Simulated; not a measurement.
**NdAg3Sb2: a trial structure relaxed**

Aim: relax a trial structure of NdAg3Sb2 and see where it ends.

Method: DFT PBE, scalar-relativistic, plane waves, PAW; 4f electrons in the core of a trivalent norm-conserving potential.

1 further run of the same task is left out (it didn't finish).

## Step 1: The starting structure

It takes space group P6/mmm (No. 191, hexagonal). The conventional cell has a = 4.169 Å, b = 4.169 Å, c = 9.955 Å, α = 90.00°, β = 90.00°, γ = 120.00°. Nd (site symmetry 6/mmm) has 2 Ag at 2.40 Å and 6 Sb at 2.41 Å in its first shell of neighbours. Ag (site symmetry 6mm) has 1 Nd at 2.40 Å and 1 Ag at 2.58 Å in its first shell of neighbours. Ag (site symmetry 6/mmm) has 2 Ag at 2.58 Å in its first shell of neighbours. Around Sb (site symmetry -6m2) lie 3 Nd at 2.41 Å and 3 Sb at 2.41 Å.

Structure file:

```xyz
6
Lattice="4.1688 0.0000 0.0000 -2.0844 3.6103 0.0000 0.0000 0.0000 9.9546" Properties=species:S:1:pos:R:3 pbc="T T T"
Nd    0.0000    0.0000    4.9773
Ag    0.0000    0.0000    2.5764
Ag    0.0000    0.0000    7.3782
Ag    0.0000    0.0000    0.0000
Sb    0.0000    2.4068    4.9773
Sb    2.0844    1.2034    4.9773
```

The cell is invented: random cell by space group and Wyckoff sites (P6/mmm, No. 191). The dimensions are guesses.

## Step 2: Probe: one point on a coarse mesh

Contents of input.yaml:

```yaml
crystal:
  lattice:
    - [4.16877878, 0.0, 0.0]
    - [-2.08438939, 3.61026833, 0.0]
    - [0.0, 0.0, 9.95462041]
  atoms:
    - { symbol: Nd, position: [0.0, 0.0, 0.5] }
    - { symbol: Ag, position: [0.0, 0.0, 0.25881551] }
    - { symbol: Ag, position: [0.0, 0.0, 0.74118449] }
    - { symbol: Ag, position: [0.0, 0.0, 0.0] }
    - { symbol: Sb, position: [0.33333333, 0.66666667, 0.5] }
    - { symbol: Sb, position: [0.66666667, 0.33333333, 0.5] }
basis:
  ecutwfc: 660
kpoints:
  mp_grid: { grid: [6, 6, 2] }
hamiltonian:
  xc: pbe
  pseudopotentials:
    kind: paw
    paw: { Nd: "pseudopotentials/pbe/nc/lanthanide_3plus/Nd.nc.paw" }
scf:
  occupations: { method: gaussian, width: 0.1 }
  lower_state_search: "off"
output:
  forces: true
  stress: true
  eigenvalues: true
```

Started as:

```sh
$ dft run input.yaml --threads 1 --pin off --max-ram 2560MiB --backend cpu --events-out ev --progress --plain --runs-dir out
```

The log of the run, cut to the lines that bear on the results:

```text
[...]
SCF converged after 13 iterations
Free energy (F): -36756.788412 eV
[...]
E sigma→0 (E₀):  -36756.772906 eV
Entropy (-TS):   -0.031011 eV (-5.169 meV/atom)
Fermi energy:    11.890728 eV
[...]
--- Forces (eV/Å), atoms counted from 1 ---
  atom   1  Nd    -0.00000000     0.00000000     0.00000000
  atom   2  Ag     0.00000000    -0.00000000    -4.01608859
  atom   3  Ag    -0.00000000     0.00000000     4.01608859
  atom   4  Ag     0.00000000     0.00000000     0.00000000
  atom   5  Sb    -0.00000000    -0.00000000     0.00000000
  atom   6  Sb     0.00000000     0.00000000    -0.00000000
[...]
--- Stress (GPa, compression-positive) ---
       90.069951       0.000000      -0.000000
        0.000000      90.069951      -0.000000
       -0.000000      -0.000000      27.420854
  P = ⅓ Tr σ = 69.1869 GPa (691.869 kbar)
--- Band table (eV; the first three rows and the last of 14) ---
[...]
```

Wall time 39 s (1 thread of Intel Xeon at 2.50GHz (Skylake/Cascade Lake), shared host); peak memory 0.59 GiB.

From the probe: pressure 69.2 GPa, largest force 4.02 eV/Å, gap on this mesh none (metal). A guess like this is first relaxed loosely on the coarse mesh.

(Continued in part 2 of 3.)
